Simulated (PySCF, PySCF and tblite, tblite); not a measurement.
**C₃H₈N₂Si₂: a path driven as a shift of bonds, and NMR exchange**

How fast is a shift of bonds in C₃H₈N₂Si₂ (`[SiH3]c1ccn([SiH3])n1`), and when do the exchanging lines merge?

Computed with tblite 0.8.0 (tight binding) and PySCF 2.14.0 (DFT, with response routines of our own); each step states its level. Atoms count from 0 throughout.

## 1. The starting structure

15 atoms, charge 0, multiplicity 1; geometry from: force field or distance geometry start.

Bonds of the start (Å): C1–C2 1.43, C1–N6 1.34, C2–C3 1.37, C2–H10 1.09, C3–H11 1.09, C3–N4 1.35, N4–N6 1.36, N4–Si5 1.77, Si0–C1 1.87, Si0–H7 1.48, Si0–H8 1.49, Si0–H9 1.49, Si5–H12 1.48, Si5–H13 1.50, Si5–H14 1.50.

## 2. GFN2-xTB relaxation, start minimum

What the job is given:

```
{"job": {"xc": "GFN2-xTB", "basis": "xTB", "kind": "relax"}, "charge": 0, "multiplicity": 1}
Si    -2.818400     0.392600    -0.366100
C     -1.040400     0.025700     0.079900
C     -0.652200    -0.921600     1.077100
C      0.715100    -0.872700     1.078800
N      1.081800     0.043100     0.153400
Si     2.757200     0.472200    -0.234700
N      0.026400     0.613200    -0.481800
H     -3.506600    -0.836500    -0.826000
H     -3.569800     0.874600     0.829400
H     -2.953200     1.421800    -1.430400
H     -1.296300    -1.542900     1.691500
H      1.434500    -1.430300     1.681300
H      3.091500     0.165200    -1.641600
H      3.698400    -0.319300     0.621400
H      3.027700     1.922900     0.039700
```

On the command line:

```sh
> OMP_NUM_THREADS=1 python ens_run.py task.json out
```

This one command runs the whole study; its stages follow in the order run.

Output:

```text
step      E/eV     max force
  0    -539.01871    2.143
  1    -539.11463    0.602
  2    -539.15157    0.368
  3    -539.15892    0.232
  4    -539.16312    0.200
  5    -539.17444    0.339
  6    -539.18850    0.427
  7    -539.19957    0.249
  8    -539.20325    0.111
  9    -539.20459    0.094
 10    -539.20564    0.110
 11    -539.20704    0.092
 12    -539.20851    0.099
 13    -539.20993    0.106
 14    -539.21126    0.105
 15    -539.21256    0.087
 16    -539.21375    0.109
 17    -539.21487    0.099
 18    -539.21609    0.081
 19    -539.21760    0.105
 20    -539.21950    0.123
 21    -539.22181    0.119
 22    -539.22442    0.124
 23    -539.22683    0.134
 24    -539.22840    0.093
 25    -539.22917    0.059
 26    -539.22963    0.060
 27    -539.23014    0.072
 28    -539.23072    0.071
 29    -539.23123    0.057
 30    -539.23151    0.045
 31    -539.23164    0.027
 32    -539.23170    0.019
 33    -539.23174    0.017
 34    -539.23177    0.014
 35    -539.23181    0.015
 36    -539.23184    0.015
 37    -539.23187    0.015
 38    -539.23189    0.014
 39    -539.23192    0.011
 40    -539.23193    0.010
 41    -539.23194    0.009
 42    -539.23195    0.010
 43    -539.23196    0.009
 44    -539.23197    0.007
 45    -539.23198    0.006
 46    -539.23199    0.006
 47    -539.23199    0.005
 48    -539.23200    0.007
 49    -539.23200    0.007
 50    -539.23201    0.006
 51    -539.23201    0.005
 52    -539.23201    0.004
 53    -539.23202    0.002
```

The energy fell by 0.213 eV, and the atoms moved 0.16 Å (root mean square).

## 3. Relaxed scan, to the middle

What the job is given:

```
{"job": {"xc": "GFN2-xTB", "basis": "xTB", "coordinate": [["d", [5, 4], 1], ["d", [5, 6], -1]], "kind": "drive"}, "charge": 0, "multiplicity": 1}
Si    -2.745867     0.441709    -0.408931
C     -1.026154    -0.038756     0.152706
C     -0.640644    -0.980951     1.138431
C      0.723787    -0.942367     1.151024
N      1.119725    -0.030416     0.226697
Si     2.701491     0.525632    -0.285951
N      0.048906     0.513518    -0.374962
H     -3.428663    -0.758738    -0.907608
H     -3.490768     0.954323     0.747828
H     -2.653797     1.455533    -1.454490
H     -1.290740    -1.586199     1.736994
H      1.446395    -1.479318     1.732501
H      2.830463     0.211917    -1.705368
H      3.638493    -0.236538     0.540269
H      2.762959     1.958640    -0.017339
```

Output:

```text
point  coordinate     E/eV
  0     -0.771     -539.20259
  1     -0.630     -539.13042
  2     -0.482     -539.03794
  3     -0.326     -538.94700
  4     -0.171     -538.87517
  5     -0.020     -538.81491
```

The highest point is number 5, 8.9 kcal/mol above the first.

## 4. Relaxed scan, from the middle, back

What the job is given:

```
{"job": {"xc": "GFN2-xTB", "basis": "xTB", "coordinate": [["d", [5, 4], 1], ["d", [5, 6], -1]], "kind": "drive"}, "charge": 0, "multiplicity": 1}
Si    -2.342311     0.572282    -0.528015
C     -0.801077    -0.142654     0.263447
C     -0.673170    -1.112375     1.268690
C      0.687167    -1.273377     1.479460
N      1.327288    -0.457126     0.655006
Si     2.183050     0.706283    -0.488922
N      0.433288     0.221965    -0.075515
H     -3.096886    -0.521583    -1.145912
H     -3.160245     1.188476     0.520243
H     -1.947963     1.560936    -1.528194
H     -1.470269    -1.623551     1.770589
H      1.214165    -1.913935     2.158477
H      2.077391     0.325750    -1.892217
H      3.569469     0.380903    -0.083098
H      1.995150     2.113059    -0.155162
```

Output:

```text
point  coordinate     E/eV
  0     -0.148     -538.86359
  1     -0.263     -538.91584
  2     -0.376     -538.97222
  3     -0.492     -539.04443
  4     -0.600     -539.11118
  5     -0.706     -539.17278
  6     -0.805     -539.21343
  7     -0.901     -539.22911
```

## 5. Relaxed scan, from the middle, on

job is that of step 4.

Output:

```text
point  coordinate     E/eV
  0      0.078     -538.77740
  1      0.216     -538.76016
  2      0.366     -538.83016
  3      0.474     -539.09721
  4      0.586     -539.17406
  5      0.690     -539.22622
  6      0.789     -539.24907
  7      0.882     -539.23487
```

The highest point is number 1, 0.4 kcal/mol above the first.

## 6. Nudged elastic band, leg 1

What the job is given:

```
{"job": {"xc": "GFN2-xTB", "basis": "xTB", "kind": "neb"}, "charge": 0, "multiplicity": 1}
Si    -2.745100     0.443479    -0.420178
C     -1.026655    -0.038654     0.143643
C     -0.642650    -0.984977     1.126029
C      0.721763    -0.945365     1.141703
N      1.118992    -0.028961     0.222267
Si     2.701415     0.531039    -0.284171
N      0.049059     0.516801    -0.379287
H     -3.423888    -0.754190    -0.930807
H     -3.494866     0.944994     0.738280
H     -2.651184     1.466041    -1.457148
H     -1.294020    -1.593133     1.720389
H      1.443792    -1.484350     1.722093
H      2.833050     0.226250    -1.705250
H      3.636883    -0.236226     0.538936
H      2.761971     1.962596    -0.007554
```

Output:

```text
image   E - E0 / eV
  0       0.0000
  1       0.1688
  2       0.4742
  3      -0.0128
  4      -0.0112
  5      -0.0428
  6      -0.0639
```

The highest point is number 2, 10.9 kcal/mol above the first.

## 7. Saddle search, leg 1

What the job is given:

```
{"job": {"xc": "GFN2-xTB", "basis": "xTB", "kind": "saddle"}, "charge": 0, "multiplicity": 1}
Si    -2.265488     0.579341    -0.682669
C     -0.759536    -0.170295     0.139158
C     -0.685327    -1.140536     1.141080
C      0.667777    -1.340417     1.387887
N      1.365317    -0.546943     0.588279
Si     2.104672     0.765726    -0.692679
N      0.499979     0.152689    -0.159155
H     -3.029776    -0.498726    -1.317732
H     -3.090099     1.210042     0.352644
H     -1.832505     1.561712    -1.673915
H     -1.512124    -1.627736     1.617860
H      1.145745    -2.001493     2.084581
H      2.003277     0.451092    -2.117041
H      3.471784     0.421523    -0.278390
H      1.916304     2.184021    -0.389909
```

Output:

```text
step      E/eV     max force
  0    -538.75779   0.0226
  1    -538.75876   0.0114
  2    -538.75897   0.0066
  3    -538.75979   0.0146
  4    -538.76305   0.0393
  5    -538.76179   0.0205
  6    -538.76468   0.0295
  7    -538.76851   0.0406
  8    -538.77313   0.0475
  9    -538.77811   0.0527
 10    -538.78240   0.0577
 11    -538.78745   0.0574
 12    -538.79528   0.0663
 13    -538.80376   0.0744
 14    -538.81216   0.0850
 15    -538.82100   0.1244
 16    -538.83001   0.0837
 17    -538.84248   0.0933
 18    -538.85367   0.1463
 19    -538.86242   0.1484
 20    -538.86842   0.1699
 21    -538.87249   0.0768
 22    -538.87328   0.0228
 23    -538.87334   0.0071
 24    -538.87326   0.0493
 25    -538.87337   0.0095
 26    -538.87342   0.0091
 27    -538.87341   0.0331
 28    -538.87346   0.0041
lowest wavenumbers (cm-1): -109.3 27.7 112.5 151.1 168.3 270.6
```

Point group C1; 1 imaginary mode, 109i cm⁻¹, carried by Si5, H13, H14, N4. Steps downhill from it reached both ends.

## 8. DFT refinement, start: PBE0-D3(BJ)/def2-SVP

What the job is given:

```
{"job": {"xc": "PBE0", "basis": "def2-SVP", "kind": "refine"}, "charge": 0, "multiplicity": 1}
Si    -2.745867     0.441709    -0.408931
C     -1.026154    -0.038756     0.152706
C     -0.640644    -0.980951     1.138431
C      0.723787    -0.942367     1.151024
N      1.119725    -0.030416     0.226697
Si     2.701491     0.525632    -0.285951
N      0.048906     0.513518    -0.374962
H     -3.428663    -0.758738    -0.907608
H     -3.490768     0.954323     0.747828
H     -2.653797     1.455533    -1.454490
H     -1.290740    -1.586199     1.736994
H      1.446395    -1.479318     1.732501
H      2.830463     0.211917    -1.705368
H      3.638493    -0.236538     0.540269
H      2.762959     1.958640    -0.017339
```

Output:

```text
step      E/eV     max force
  0    -21952.93243   1.0184
  1    -21953.02860   0.1664
  2    -21953.03082   0.0408
  3    -21953.03087   0.0855
  4    -21953.03134   0.0140
```

Run time: 81 s. Hardware: 1 thread of Arm Neoverse V1, shared host; peak memory 0.61 GiB.

The energy fell by 0.099 eV, and the atoms moved 0.04 Å (root mean square).

DFT refinement, saddle of leg 1: PBE0-D3(BJ)/def2-SVP:

What the job is given:

```
{"job": {"xc": "PBE0", "basis": "def2-SVP", "kind": "refine"}, "charge": 0, "multiplicity": 1}
Si    -2.324180     0.631076    -0.624211
C     -0.780020    -0.196960     0.041459
C     -0.622143    -1.048459     1.143191
C      0.726809    -1.355330     1.197784
N      1.330252    -0.777554     0.165135
Si     2.123141     0.691486    -0.586588
N      0.413086    -0.073795    -0.535624
H     -3.186065    -0.384506    -1.236557
H     -3.029112     1.249973     0.503293
H     -1.929887     1.638305    -1.606327
H     -1.394195    -1.388651     1.804255
H      1.269910    -1.964245     1.893941
H      2.505851     0.131685    -1.867949
H      3.265538     0.771234     0.344050
H      1.631014     2.075740    -0.635854
```

Output:

```text
step      E/eV     max force
  0    -21952.00346   1.1004
  1    -21952.15164   0.5577
  2    -21952.21611   0.4363
  3    -21952.21933   0.2989
  4    -21952.21510   0.1175
  5    -21952.21288   0.1487
  6    -21952.21569   0.0608
  7    -21952.21589   0.0169
  8    -21952.21616   0.0285
  9    -21952.21677   0.0699
 10    -21952.21657   0.0194
 11    -21952.21720   0.0284
 12    -21952.21787   0.0389
 13    -21952.21852   0.0465
 14    -21952.21928   0.0412
 15    -21952.21997   0.0751
 16    -21952.22094   0.0791
 17    -21952.22184   0.0615
 18    -21952.22210   0.1477
 19    -21952.22250   0.0315
 20    -21952.22292   0.0670
 21    -21952.22278   0.0163
 22    -21952.22310   0.0164
 23    -21952.22335   0.0301
 24    -21952.22349   0.0671
```

Wall time 6.3 min (1 thread of Arm Neoverse V1, shared host); peak memory 0.61 GiB.

**What went wrong.** The run ended before it met its thresholds. Numbers from the part that failed are no properties of the molecule.

## 9. Shieldings, start: PBE0/pcSseg-1

What the job is given:

```
{"job": {"kind": "nmr", "xc": "PBE0", "basis": "pcSseg-1", "pop": false}, "charge": 0, "multiplicity": 1}
Si    -2.745867     0.441709    -0.408931
C     -1.026154    -0.038756     0.152706
C     -0.640644    -0.980951     1.138431
C      0.723787    -0.942367     1.151024
N      1.119725    -0.030416     0.226697
Si     2.701491     0.525632    -0.285951
N      0.048906     0.513518    -0.374962
H     -3.428663    -0.758738    -0.907608
H     -3.490768     0.954323     0.747828
H     -2.653797     1.455533    -1.454490
H     -1.290740    -1.586199     1.736994
H      1.446395    -1.479318     1.732501
H      2.830463     0.211917    -1.705368
H      3.638493    -0.236538     0.540269
H      2.762959     1.958640    -0.017339
```

Output:

```text
coarse grid: 13592 points
cycle   1  E = -806.9752688742  dE =  9.958e-01  |g| = 3.452e-01  |ddm| = 3.658e+00
cycle   2  E = -806.9540466462  dE =  2.122e-02  |g| = 4.601e-01  |ddm| = 8.195e-01
cycle   3  E = -807.0039202284  dE = -4.987e-02  |g| = 1.088e-01  |ddm| = 4.838e-01
cycle   4  E = -807.0063236451  dE = -2.403e-03  |g| = 3.791e-02  |ddm| = 1.098e-01
cycle   5  E = -807.0066463333  dE = -3.227e-04  |g| = 7.379e-03  |ddm| = 3.916e-02
cycle   6  E = -807.0066522169  dE = -5.884e-06  |g| = 4.788e-03  |ddm| = 8.972e-03
cycle   7  E = -807.0066574170  dE = -5.200e-06  |g| = 7.319e-04  |ddm| = 4.383e-03
final grid: 122440 points
cycle   8  E = -807.0427367922  dE = -2.230e-05  |g| = 5.603e-03  |ddm| = 2.608e-02
cycle   9  E = -807.0427334717  dE =  3.320e-06  |g| = 6.821e-03  |ddm| = 1.187e-02
cycle  10  E = -807.0427444571  dE = -1.099e-05  |g| = 9.922e-04  |ddm| = 6.555e-03
cycle  11  E = -807.0427446459  dE = -1.888e-07  |g| = 3.765e-04  |ddm| = 1.017e-03
cycle  12  E = -807.0427446775  dE = -3.155e-08  |g| = 6.674e-05  |ddm| = 3.240e-04
cycle  13  E = -807.0427446781  dE = -6.489e-10  |g| = 3.791e-05  |ddm| = 7.508e-05
cycle  14  E = -807.0427446784  dE = -2.933e-10  |g| = 8.772e-06  |ddm| = 3.210e-05
converged SCF energy = -807.0427446784

GIAO shielding tensors (ppm)
atom      isotropic    diamagn.    paramagn.     s11        s22        s33       span
  0 Si     431.358     880.539    -449.181    402.044    430.766    461.264     59.220
  1 C       34.235     254.185    -219.950    -47.552     14.389    135.868    183.421
  2 C       67.124     259.651    -192.527    -14.311     62.450    153.234    167.545
  3 C       46.020     251.117    -205.097    -40.706     42.739    136.026    176.732
  4 N       36.957     330.770    -293.813    -75.996     43.088    143.778    219.773
  5 Si     400.965     880.631    -479.666    376.640    381.305    444.951     68.312
  6 N     -108.054     325.049    -433.103   -360.024   -129.982    165.845    525.869
  7 H       27.128      28.618      -1.490     23.833     25.458     32.092      8.258
  8 H       27.128      28.522      -1.393     23.839     25.451     32.094      8.255
  9 H       27.141      28.747      -1.606     23.192     26.354     31.879      8.687
 10 H       24.976      32.640      -7.664     22.513     25.348     27.067      4.554
 11 H       24.013      31.862      -7.849     21.468     23.791     26.779      5.311
 12 H       26.531      29.200      -2.670     23.041     25.029     31.522      8.481
 13 H       26.672      29.082      -2.410     22.702     26.228     31.087      8.384
 14 H       26.530      29.080      -2.550     23.034     25.039     31.518      8.484
```

It took 21 s on 1 thread of Arm Neoverse V1, shared host; peak memory 0.81 GiB.

In short: HOMO -7.32 eV, LUMO 0.00 eV; dipole 2.37 D.

(Part 1 of 2 ends here.)
